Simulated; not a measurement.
# Zn2CdTe3: a closer look at a trial structure, part 2 of 2

This session takes a relaxed cell of Zn2CdTe3 and sets out to compute bands, density of states and charges, tighten the relaxation, test it by its phonons and compute the optical spectrum.

DFT PBE, scalar-relativistic, plane waves, PAW. Earlier steps stand in the parts before.

## (4) Changed: chi_scale 0.0

Contents of input.yaml:

```yaml
crystal:
  lattice:
    - [4.4672939318, 0.0, 0.0]
    - [-2.2336469659, 3.8687900311, 0.0]
    - [0.0, 0.0, 11.0010087431]
  atoms:
    - { symbol: Zn, position: [0.0, 0.0, 0.0072744669] }
    - { symbol: Zn, position: [0.6666666667, 0.3333333333, 0.3271570416] }
    - { symbol: Cd, position: [0.3333333333, 0.6666666667, 0.6630682189] }
    - { symbol: Te, position: [0.0, 0.0, 0.7645034224] }
    - { symbol: Te, position: [0.3333333333, 0.6666666667, 0.404228082] }
    - { symbol: Te, position: [0.6666666667, 0.3333333333, 0.0837687682] }
basis:
  ecutwfc: 420
kpoints:
  mp_grid: { grid: [6, 6, 4] }
hamiltonian:
  xc: pbe
scf:
  occupations: { method: fixed }
  initial_density: { chi_scale: 0.0 }
output:
  forces: true
  eigenvalues: true
  stress: true
relax:
  adjacent_minimum: "off"
  f_tol: 0.001
  max_steps: 60
  cell: { stress_tol: 0.01 }
```

Run with:

```bash
$ dft run input.yaml --threads 1 --pin off --max-ram 2560MiB --backend cpu --events-out ev --progress --plain --runs-dir out
```

Log, shortened:

```text
Warning: RAYON_NUM_THREADS=1 ignored (pool sized by the plan → 1); use --threads N
[...]
Pseudopotentials: kind: paw
Pseudopotential: Zn, paw, valence charge 12, recommended cutoff 420 eV (normal), Zn.paw
Pseudopotential: Cd, paw, valence charge 20, recommended cutoff 420 eV (normal), Cd.paw
Pseudopotential: Te, paw, valence charge 16, recommended cutoff 420 eV (normal), Te.paw
Functional definition: PBE
[...]
Crystal: 6 atoms, lattice volume = 190.131 Å³
Basis set: ecut = 420 eV, 3715 PW (Γ), exchange–correlation on 60×60×150 points (8 copies of the dense FFT grid, shifted against one another)
Bands: 56, of which v1, the nominal top of the filled ones, is band 46 counted from 1 (45 counted from 0)
Symmetry: 6 space group operations
Space group: P3m1 (ITA 156), of the structure as read, at distance tolerance 5.8e-5 Å
k-points: 24 of 144 (time reversal used)
[...]
--- Relaxed structure (3 steps of the walk, 2 accepted, 1 SCFs on fresh bases) ---
  F+E_penalty+E_count = -35835.08015639 eV   max|allowed force component| = 1.042e-4 eV/Å   (the final SCF, on the basis selected at the relaxed cell)
  cell:  # Å, volume = 190.1010 Å³
    - [4.4671031341176, 1.4121864871972646e-20, -8.304200171982939e-20]
    - [-2.2335515670588, 3.868624795470926, 4.152100085991193e-20]
    - [-2.0449645823899236e-19, -1.9651135818740504e-32, 11.00022910189345]
  atoms:
    - { symbol: Zn, position: [1.4130596735232452e-20, 1.7146856365938114e-34, 0.007305477740813244] }
    - { symbol: Zn, position: [0.6666666666666666, 0.33333333333333326, 0.32716041571046806] }
    - { symbol: Cd, position: [0.33333333333333326, 0.6666666666666665, 0.663057613837035] }
    - { symbol: Te, position: [1.0572023241744561e-20, -1.2721861174728126e-34, 0.7645266236374261] }
    - { symbol: Te, position: [0.33333333333333326, 0.6666666666666665, 0.4041884970360165] }
    - { symbol: Te, position: [0.6666666666666666, 0.33333333333333326, 0.08376137203824129] }
```

It took 97 s on 1 thread of Arm Neoverse V2, shared host; peak memory 0.5 GiB.

| run | ending | energy change | pressure (GPa) | gap (eV) | force (eV/Å) | cycles | time |
| --- | --- | --- | --- | --- | --- | --- | --- |
| step 3 | converged | 0 | 0.0 | 0.71 | 0.00 | 28 | 91 s |
| variant | converged | 0.0 meV/atom | 0.0 | 0.71 | 0.00 | 30 | 97 s |

With the changed start the energy agrees within 0.5 meV/atom. Cost: 30 SCF cycles against 28.

## (5) Phonons on a q mesh

Contents of input.yaml:

```yaml
crystal:
  lattice:
    - [4.4670998244, 0.0, 0.0]
    - [-2.2335499122, 3.8686219292, 0.0]
    - [0.0, 0.0, 11.0002206495]
  atoms:
    - { symbol: Zn, position: [0.0, 0.0, 0.0073050563] }
    - { symbol: Zn, position: [0.6666666667, 0.3333333333, 0.3271606978] }
    - { symbol: Cd, position: [0.3333333333, 0.6666666667, 0.6630577613] }
    - { symbol: Te, position: [0.0, 0.0, 0.7645263394] }
    - { symbol: Te, position: [0.3333333333, 0.6666666667, 0.4041887916] }
    - { symbol: Te, position: [0.6666666667, 0.3333333333, 0.0837613537] }
basis:
  ecutwfc: 420
kpoints:
  mp_grid: { grid: [6, 6, 4] }
hamiltonian:
  xc: pbe
scf:
  occupations: { method: fixed }
output:
  eigenvalues: true
phonons:
  method: dfpt
  dielectric: true
  rigid_motions: translations
  eigenvectors: true
  qmesh: [2, 2, 1]
  temperatures: { t_max: 1000, t_step: 100 }
  qpath:
    path:
      - [[0.0, 0.0, 0.0], [0.5, 0.0, 0.0], [0.33333333, 0.33333333, 0.0], [0.0, 0.0, 0.0], [0.0, 0.0, 0.5], [0.5, 0.0, 0.5], [0.33333333, 0.33333333, 0.5], [0.0, 0.0, 0.5]]
      - [[0.5, 0.0, 0.5], [0.5, 0.0, 0.0]]
      - [[0.33333333, 0.33333333, 0.5], [0.33333333, 0.33333333, 0.0]]
    npoints: 8
```

Run with:

```bash
$ dft run input.yaml --threads 1 --pin off --max-ram 2560MiB --backend cpu --events-out ev --progress --plain --runs-dir out
```

Log:

```text
Warning: phonons: the dynamical matrix that this run interpolates holds no multipole term above the dipole-dipole one, and a site of this crystal is no centre of inversion, so its interpolated transverse optical and acoustic branches and sound speeds can stay off near Gamma, and the density of states and the thermodynamics with them. What a run solves at a wave vector of phonons.qpoints, Gamma apart, where the deck admits one, is free of this, and under fd what a larger phonons.supercell samples
Warning: RAYON_NUM_THREADS=1 ignored (pool sized by the plan → 1); use --threads N
[... 10 set-up lines as earlier in the session ...]
Crystal: 6 atoms, lattice volume = 190.101 Å³
Basis set: ecut = 420 eV, 3715 PW (Γ), exchange–correlation on 60×60×150 points (8 copies of the dense FFT grid, shifted against one another)
Bands: 56, of which v1, the nominal top of the filled ones, is band 46 counted from 1 (45 counted from 0)
[... 1 set-up line as earlier in the session ...]
k-points: 47 of 144 (irreducible under 2 space group operations, time reversal used)
[... 10 set-up lines as earlier in the session ...]
SCF iter   1: F=—  HF=-35835.080804 eV  |F-HF|=—  |Δ(HF+E_count)|=         —  Δρ=1.18e-3  dr2=6.77e-3  ethr=1.77e-3  ⟨swp⟩=5.1  Hψ=8398  notcnv=0  defer=364
preconditioner: auto → Resta (q_TF=auto, 2.417 Å⁻¹)  ε∞=4.6  [insulator: Δε(μ)=0.706 eV  Ē_g=10.452 eV  n_scr=50 (ndim 8)  ℏωp=19.8 eV  f_vac=0.149  ε∞_Penn≈4.6]
SCF iter   2: F=—  HF=-35835.080094 eV  |F-HF|=—  |Δ(HF+E_count)|=   7.10e-4  Δρ=7.08e-4  dr2=1.99e-3  ethr=7.36e-6  ⟨swp⟩=2.3  Hψ=4446  notcnv=0  defer=376
SCF iter   3: F=—  HF=-35835.080126 eV  |F-HF|=—  |Δ(HF+E_count)|=   3.21e-5  Δρ=4.60e-4  dr2=2.54e-4  ethr=2.16e-6  ⟨swp⟩=2.0  Hψ=3782  notcnv=0  defer=376
SCF iter   4: F=—  HF=-35835.080062 eV  |F-HF|=—  |Δ(HF+E_count)|=   6.41e-5  Δρ=1.48e-4  dr2=6.85e-5  ethr=2.76e-7  ⟨swp⟩=2.0  Hψ=3551  notcnv=0  defer=367
SCF iter   5: F=—  HF=-35835.080081 eV  |F-HF|=—  |Δ(HF+E_count)|=   1.86e-5  Δρ=8.81e-5  dr2=2.19e-5  ethr=7.45e-8  ⟨swp⟩=2.0  Hψ=3272  notcnv=0  defer=248
SCF iter   6: F=—  HF=-35835.080106 eV  |F-HF|=—  |Δ(HF+E_count)|=   2.52e-5  Δρ=3.58e-5  dr2=3.17e-6  ethr=2.38e-8  ⟨swp⟩=2.0  Hψ=3685  notcnv=0  defer=225
SCF iter   7: F=—  HF=-35835.080156 eV  |F-HF|=—  |Δ(HF+E_count)|=   4.97e-5  Δρ=9.31e-6  dr2=2.08e-7  ethr=3.45e-9  ⟨swp⟩=2.0  Hψ=4537  notcnv=0  defer=218
SCF iter   8: F=—  HF=-35835.080156 eV  |F-HF|=—  |Δ(HF+E_count)|=   5.57e-7  Δρ=3.52e-6  dr2=2.57e-8  ethr=2.26e-10  ⟨swp⟩=2.0  Hψ=3688  notcnv=0  defer=218
SCF iter   9: F=—  HF=-35835.080157 eV  |F-HF|=—  |Δ(HF+E_count)|=   3.31e-8  Δρ=8.70e-7  dr2=1.68e-9  ethr=2.79e-11  ⟨swp⟩=2.0  Hψ=3688  notcnv=0  defer=218
SCF iter  10: F=—  HF=-35835.080157 eV  |F-HF|=—  |Δ(HF+E_count)|=   2.78e-9  Δρ=4.32e-7  dr2=3.12e-10  ethr=1.82e-12  ⟨swp⟩=2.0  Hψ=4271  notcnv=0  defer=218
SCF iter  11: F=—  HF=-35835.080157 eV  |F-HF|=—  |Δ(HF+E_count)|=  7.28e-11  Δρ=2.80e-7  dr2=1.20e-10  ethr=1.00e-12  ⟨swp⟩=16.0  Hψ=18606  notcnv=0
SCF iter  12: F=-35835.080157 eV  HF=-35835.080157 eV  |F-HF|=2.18e-11  |Δ(HF+E_count)|=  7.28e-12  Δρ=7.29e-8  dr2=2.21e-11  ethr=1.00e-12  ⟨swp⟩=6.0  Hψ=11438  notcnv=0
SCF 1 converged in 12 iterations: F = -35835.080157 eV  dr2 = 2.21e-11
DFPT response loops at Γ: preconditioner auto → Resta (q_TF=auto, 2.417 Å⁻¹)  ε∞=9.2 (no band partly filled); β = 1.00, the filter's whole step (`scf.mixing.beta` (0.50) is not read by the response loops at its default; to damp them type it under 1.00, their step now; it binds the ground state too); Broyden in place of MSR1
the run's response loops start from zero, take more passes and end by a threshold: the memory limit or budget leaves too little room for the subspace of the ground state's own states beside the solves, or none could be made (phonons.method)
── the response to a field inside a basis, on 14×14×6 k-points: an SCF that follows is theirs, and a resumed run solves both again ──
── the response to a field inside a basis, on 6×6×4 k-points: an SCF that follows is theirs, and a resumed run solves both again ──
Bands: 47, of which v1, the nominal top of the filled ones, is band 46 counted from 1 (45 counted from 0)
k-points: 42
Initial density: handed on by an earlier stage of this run
Initial wavefunctions: pseudopotential atomic-orbital guess (no wavefunctions were taken with the density)
Eigensolver: Dense (42 Hₖ)
SCF iter   1: F=—  HF=-35834.887441 eV  |F-HF|=—  |Δ(HF+E_count)|=         —  Δρ=4.22e-4  dr2=2.04e-4  ethr=1.00e-1
preconditioner: auto → Resta (q_TF=auto, 2.417 Å⁻¹)  ε∞=6.7  [insulator: Δε(μ)=0.785 eV  Ē_g=8.295 eV  n_scr=50 (ndim 8)  ℏωp=19.8 eV  f_vac=0.145  ε∞_Penn≈6.7]
SCF iter   2: F=—  HF=-35834.887449 eV  |F-HF|=—  |Δ(HF+E_count)|=   7.54e-6  Δρ=1.84e-4  dr2=5.00e-5  ethr=2.21e-7
SCF iter   3: F=—  HF=-35834.887470 eV  |F-HF|=—  |Δ(HF+E_count)|=   2.14e-5  Δρ=1.10e-4  dr2=2.11e-5  ethr=5.43e-8
SCF iter   4: F=—  HF=-35834.887477 eV  |F-HF|=—  |Δ(HF+E_count)|=   6.84e-6  Δρ=3.28e-5  dr2=3.45e-6  ethr=2.29e-8
SCF iter   5: F=—  HF=-35834.887479 eV  |F-HF|=—  |Δ(HF+E_count)|=   2.36e-6  Δρ=1.27e-5  dr2=5.95e-7  ethr=3.75e-9
SCF iter   6: F=-35834.887480 eV  HF=-35834.887480 eV  |F-HF|=5.25e-8  |Δ(HF+E_count)|=   7.30e-7  Δρ=4.46e-6  dr2=4.89e-8  ethr=6.46e-10
SCF 1 converged in 6 iterations: F = -35834.887480 eV  dr2 = 4.89e-8
DFPT response loops at Γ: preconditioner auto → Resta (q_TF=auto, 2.417 Å⁻¹)  ε∞=8.7 (no band partly filled); β = 1.00, the filter's whole step (`scf.mixing.beta` (0.50) is not read by the response loops at its default; to damp them type it under 1.00, their step now; it binds the ground state too); Broyden in place of MSR1
WARN: field response: inside a basis, on 6×6×4 points, memory doesn't hold the 14×14×6 that were asked: take ε∞, Z* and everything formed from them with what they may err, as stated (eps_inf_uncertainty, zstar_uncertainty_e), and compare with field_mesh: kpoints on a denser kpoints.mp_grid
WARN: field response: ε∞ stands inside a basis, on 6×6×4 points; the force constants stand on the 6×6×4 k-mesh, whose period is 8.80 times the interband length at k = (0.0000, 0.0000, 0.0000), direct gap 0.713 eV, under 14: take them and everything formed from them as unconverged, and compare with a denser kpoints.mp_grid
NSCF: frozen V_eff on 24 k-points
NSCF: frozen V_eff on 94 k-points
DFPT response loops at q = (0, -0.5, 0) (fractional): preconditioner auto → Resta (q_TF=auto, 2.417 Å⁻¹)  ε∞=9.2 (no band partly filled); β = 1.00, the filter's whole step (`scf.mixing.beta` (0.50) is not read by the response loops at its default; to damp them type it under 1.00, their step now; it binds the ground state too); Broyden in place of MSR1
```

Wall time 38 min (1 thread of Arm Neoverse V2, shared host).

Time ran out before the run ended; nothing from it is used below.

## (6) Linear response at Γ

input.yaml, as its differences from that of step 5:

```diff
@@ -27,9 +27 @@
   eigenvectors: true
-  qmesh: [2, 2, 1]
-  temperatures: { t_max: 1000, t_step: 100 }
-  qpath:
-    path:
-      - [[0.0, 0.0, 0.0], [0.5, 0.0, 0.0], [0.33333333, 0.33333333, 0.0], [0.0, 0.0, 0.0], [0.0, 0.0, 0.5], [0.5, 0.0, 0.5], [0.33333333, 0.33333333, 0.5], [0.0, 0.0, 0.5]]
-      - [[0.5, 0.0, 0.5], [0.5, 0.0, 0.0]]
-      - [[0.33333333, 0.33333333, 0.5], [0.33333333, 0.33333333, 0.0]]
-    npoints: 8
```

Run with:

```bash
$ dft run input.yaml --threads 1 --pin off --max-ram 2560MiB --backend cpu --events-out ev --progress --plain --runs-dir out
```

Log:

```text
Warning: RAYON_NUM_THREADS=1 ignored (pool sized by the plan → 1); use --threads N
[... 10 set-up lines as earlier in the session ...]
Crystal: 6 atoms, lattice volume = 190.101 Å³
Basis set: ecut = 420 eV, 3715 PW (Γ), exchange–correlation on 60×60×150 points (8 copies of the dense FFT grid, shifted against one another)
Bands: 56, of which v1, the nominal top of the filled ones, is band 46 counted from 1 (45 counted from 0)
[... 1 set-up line as earlier in the session ...]
k-points: 47 of 144 (irreducible under 2 space group operations, time reversal used)
[... 10 set-up lines as earlier in the session ...]
SCF iter   1: F=—  HF=-35835.080804 eV  |F-HF|=—  |Δ(HF+E_count)|=         —  Δρ=1.18e-3  dr2=6.77e-3  ethr=1.77e-3  ⟨swp⟩=5.1  Hψ=8398  notcnv=0  defer=364
preconditioner: auto → Resta (q_TF=auto, 2.417 Å⁻¹)  ε∞=4.6  [insulator: Δε(μ)=0.706 eV  Ē_g=10.452 eV  n_scr=50 (ndim 8)  ℏωp=19.8 eV  f_vac=0.149  ε∞_Penn≈4.6]
SCF iter   2: F=—  HF=-35835.080094 eV  |F-HF|=—  |Δ(HF+E_count)|=   7.10e-4  Δρ=7.08e-4  dr2=1.99e-3  ethr=7.36e-6  ⟨swp⟩=2.3  Hψ=4446  notcnv=0  defer=376
SCF iter   3: F=—  HF=-35835.080126 eV  |F-HF|=—  |Δ(HF+E_count)|=   3.21e-5  Δρ=4.60e-4  dr2=2.54e-4  ethr=2.16e-6  ⟨swp⟩=2.0  Hψ=3782  notcnv=0  defer=376
SCF iter   4: F=—  HF=-35835.080062 eV  |F-HF|=—  |Δ(HF+E_count)|=   6.41e-5  Δρ=1.48e-4  dr2=6.85e-5  ethr=2.76e-7  ⟨swp⟩=2.0  Hψ=3551  notcnv=0  defer=367
SCF iter   5: F=—  HF=-35835.080081 eV  |F-HF|=—  |Δ(HF+E_count)|=   1.86e-5  Δρ=8.81e-5  dr2=2.19e-5  ethr=7.45e-8  ⟨swp⟩=2.0  Hψ=3272  notcnv=0  defer=248
SCF iter   6: F=—  HF=-35835.080106 eV  |F-HF|=—  |Δ(HF+E_count)|=   2.52e-5  Δρ=3.58e-5  dr2=3.17e-6  ethr=2.38e-8  ⟨swp⟩=2.0  Hψ=3685  notcnv=0  defer=225
SCF iter   7: F=—  HF=-35835.080156 eV  |F-HF|=—  |Δ(HF+E_count)|=   4.97e-5  Δρ=9.31e-6  dr2=2.08e-7  ethr=3.45e-9  ⟨swp⟩=2.0  Hψ=4537  notcnv=0  defer=218
SCF iter   8: F=—  HF=-35835.080156 eV  |F-HF|=—  |Δ(HF+E_count)|=   5.57e-7  Δρ=3.52e-6  dr2=2.57e-8  ethr=2.26e-10  ⟨swp⟩=2.0  Hψ=3688  notcnv=0  defer=218
SCF iter   9: F=—  HF=-35835.080157 eV  |F-HF|=—  |Δ(HF+E_count)|=   3.31e-8  Δρ=8.70e-7  dr2=1.68e-9  ethr=2.79e-11  ⟨swp⟩=2.0  Hψ=3688  notcnv=0  defer=218
SCF iter  10: F=—  HF=-35835.080157 eV  |F-HF|=—  |Δ(HF+E_count)|=   2.78e-9  Δρ=4.32e-7  dr2=3.12e-10  ethr=1.82e-12  ⟨swp⟩=2.0  Hψ=4271  notcnv=0  defer=218
SCF iter  11: F=—  HF=-35835.080157 eV  |F-HF|=—  |Δ(HF+E_count)|=  7.28e-11  Δρ=2.80e-7  dr2=1.20e-10  ethr=1.00e-12  ⟨swp⟩=16.0  Hψ=18606  notcnv=0
SCF iter  12: F=-35835.080157 eV  HF=-35835.080157 eV  |F-HF|=2.18e-11  |Δ(HF+E_count)|=  7.28e-12  Δρ=7.29e-8  dr2=2.21e-11  ethr=1.00e-12  ⟨swp⟩=6.0  Hψ=11438  notcnv=0
SCF 1 converged in 12 iterations: F = -35835.080157 eV  dr2 = 2.21e-11
DFPT response loops at Γ: preconditioner auto → Resta (q_TF=auto, 2.417 Å⁻¹)  ε∞=9.2 (no band partly filled); β = 1.00, the filter's whole step (`scf.mixing.beta` (0.50) is not read by the response loops at its default; to damp them type it under 1.00, their step now; it binds the ground state too); Broyden in place of MSR1
the run's response loops start from zero, take more passes and end by a threshold: the memory limit or budget leaves too little room for the subspace of the ground state's own states beside the solves, or none could be made (phonons.method)
```

Run time: 13 min. Hardware: 1 thread of Arm Neoverse V2, shared host.

It was stopped at the time limit.

## (7) Optical spectrum

Contents of input.yaml:

```yaml
crystal:
  lattice:
    - [4.4672939318, 0.0, 0.0]
    - [-2.2336469659, 3.8687900311, 0.0]
    - [0.0, 0.0, 11.0010087431]
  atoms:
    - { symbol: Zn, position: [0.0, 0.0, 0.0072744669] }
    - { symbol: Zn, position: [0.6666666667, 0.3333333333, 0.3271570416] }
    - { symbol: Cd, position: [0.3333333333, 0.6666666667, 0.6630682189] }
    - { symbol: Te, position: [0.0, 0.0, 0.7645034224] }
    - { symbol: Te, position: [0.3333333333, 0.6666666667, 0.404228082] }
    - { symbol: Te, position: [0.6666666667, 0.3333333333, 0.0837687682] }
basis:
  ecutwfc: 420
kpoints:
  mp_grid: { grid: [6, 6, 4] }
hamiltonian:
  xc: pbe
scf:
  occupations: { method: gaussian, width: 0.02 }
  n_extra_bands: 24
output:
  forces: false
  stress: false
  eigenvalues: true
  optics: { e_range: [0, 14], sigma: 0.1, nscf_kmesh: { grid: [9, 9, 6] } }
checkpoint:
  read: start.run
  write: ck
  compress: false
  write_wavefunctions: false
  write_every: 100000
```

Run with:

```bash
$ dft run input.yaml --threads 1 --pin off --max-ram 2560MiB --backend cpu --events-out ev --progress --plain --runs-dir out
```

Log:

```text
Warning: checkpoint.read: basis.xc_grid differs: saved 2, current 1 (points along each axis for each point of the dense box; where the key is left out runs that use forces, runs that use the stress, dielectric runs by a finite field, finite-displacement phonons, runs of phonons.displacement_patterns under a GGA or a meta-GGA, phonons by method: dfpt, dielectric runs by the response, runs on support functions, runs on PAW files under a meta-GGA or a hybrid on one, runs at kind: all_electron or under a hybrid on a GGA, runs under a text's formulas of a gradient, and runs on PAW files that evaluate rPW86 or Becke's exchange or LYP's correlation can take a finer level, which can go by the root key accuracy; a number is taken as typed: the saved number, typed, holds this deck to the state's level, where the deck is accepted there); the SCF iterates at this deck's level from the saved density; a trajectory continued from that state goes on on another energy surface; basis.xc_grid: 2, typed and accepted, keeps it on the saved one
Warning: RAYON_NUM_THREADS=1 ignored (pool sized by the plan → 1); use --threads N
scf.n_extra_bands = 24 over 46 filled bands (N_el = 92.0): the run solves 70 bands
[... 10 set-up lines as earlier in the session ...]
Crystal: 6 atoms, lattice volume = 190.131 Å³
Basis set: ecut = 420 eV, 3715 PW (Γ)
Bands: 70, of which v1, the nominal top of the filled ones, is band 46 counted from 1 (45 counted from 0)
[... 2 set-up lines as earlier in the session ...]
k-points: 24 of 144 (time reversal used)
[... 7 set-up lines as earlier in the session ...]
Initial density: read from a saved state, or passed on in memory by an earlier SCF of this step, an earlier step, the calling program or the single point that the run made first
[... 2 set-up lines as earlier in the session ...]
iter 1 solved again at ethr=3.74e-7 eV; its pass at ethr=3.10e-3 eV (dr2=3.44e-4 eV) is discarded
SCF iter   1: F=—  HF=-35835.080206 eV  |F-HF|=—  |Δ(HF+E_count)|=         —  Δρ=4.32e-6  dr2=3.69e-8  ethr=3.74e-7  ⟨swp⟩=9.9  Hψ=13425  notcnv=0  defer=3
eigensolver tolerance schedule: the retry pair's looser diagonalisation over-reported the residual by 9321.73 of it (diagonalisation noise at an unbounded share of the residual, at the tolerance the schedule requests for it); recorded, not acted on — ethr = c·dr2/N_el stays at c = 1.0e-1
preconditioner: auto → Resta (q_TF=auto, 2.417 Å⁻¹)  ε∞=3.1  [insulator: Δε(μ)=0.713 eV  Ē_g=13.545 eV  σ=0.020 eV  W_gap=1.00  n_scr=50 (ndim 8)  ℏωp=19.8 eV  f_vac=0.145  D(μ)=0.00/eV (n_scr^D=0)  ε∞_Penn≈3.1]
SCF iter   2: F=—  HF=-35835.080241 eV  |F-HF|=—  |Δ(HF+E_count)|=   3.45e-5  Δρ=2.28e-6  dr2=9.28e-9  ethr=4.01e-11  ⟨swp⟩=3.0  Hψ=3468  notcnv=0  defer=3
SCF iter   3: F=—  HF=-35835.080241 eV  |F-HF|=—  |Δ(HF+E_count)|=   1.67e-8  Δρ=1.08e-6  dr2=2.34e-9  ethr=1.01e-11  ⟨swp⟩=2.1  Hψ=2069  notcnv=0  defer=3
SCF iter   4: F=—  HF=-35835.080241 eV  |F-HF|=—  |Δ(HF+E_count)|=   7.01e-9  Δρ=6.71e-7  dr2=6.58e-10  ethr=2.54e-12  ⟨swp⟩=2.0  Hψ=2141  notcnv=0  defer=3
SCF iter   5: F=—  HF=-35835.080241 eV  |F-HF|=—  |Δ(HF+E_count)|=  2.04e-10  Δρ=2.13e-7  dr2=1.28e-10  ethr=1.00e-12  ⟨swp⟩=2.0  Hψ=1925  notcnv=0  defer=3
SCF iter   6: F=—  HF=-35835.080241 eV  |F-HF|=—  |Δ(HF+E_count)|=  2.69e-10  Δρ=8.11e-8  dr2=2.00e-11  ethr=1.00e-12  ⟨swp⟩=2.0  Hψ=1641  notcnv=0  defer=3
SCF iter   7: F=-35835.080241 eV  HF=-35835.080241 eV  |F-HF|=2.18e-11  |Δ(HF+E_count)|=  3.64e-11  Δρ=2.01e-8  dr2=1.12e-12  ethr=1.00e-12  ⟨swp⟩=7.5  Hψ=5153  notcnv=0
SCF 1 converged in 7 iterations: F = -35835.080241 eV  dr2 = 1.12e-12
NSCF: frozen V_eff on 62 k-points
Optics k sum: 0 of 62 k-points
```

Wall time 3.2 min (1 thread of Arm Neoverse V2, shared host).

start.run is the saved state of the run that this one goes on from.

It was stopped at the time limit.

## (8) What came out

The summary covers parts 1 to 2.

```
     quantity                                             value
          gap                       0.71 eV, direct on the path
Bader charges  Zn +0.53 to +0.54, Cd +0.50, Te -0.53 to -0.52 e
```

**Reading.** It has a gap of 0.71 eV, with the valence top at Γ and the conduction bottom at Γ on the path. Of the projected weight, the top eV of the valence band is Te 5p (96 %), and the lowest eV of the conduction band Zn 4s (47 %) and Te 5p (27 %). By Bader's charges (0.5 e at most) the bonding is polar. These runs have no spin-orbit coupling; with Te it would split and shift bands.
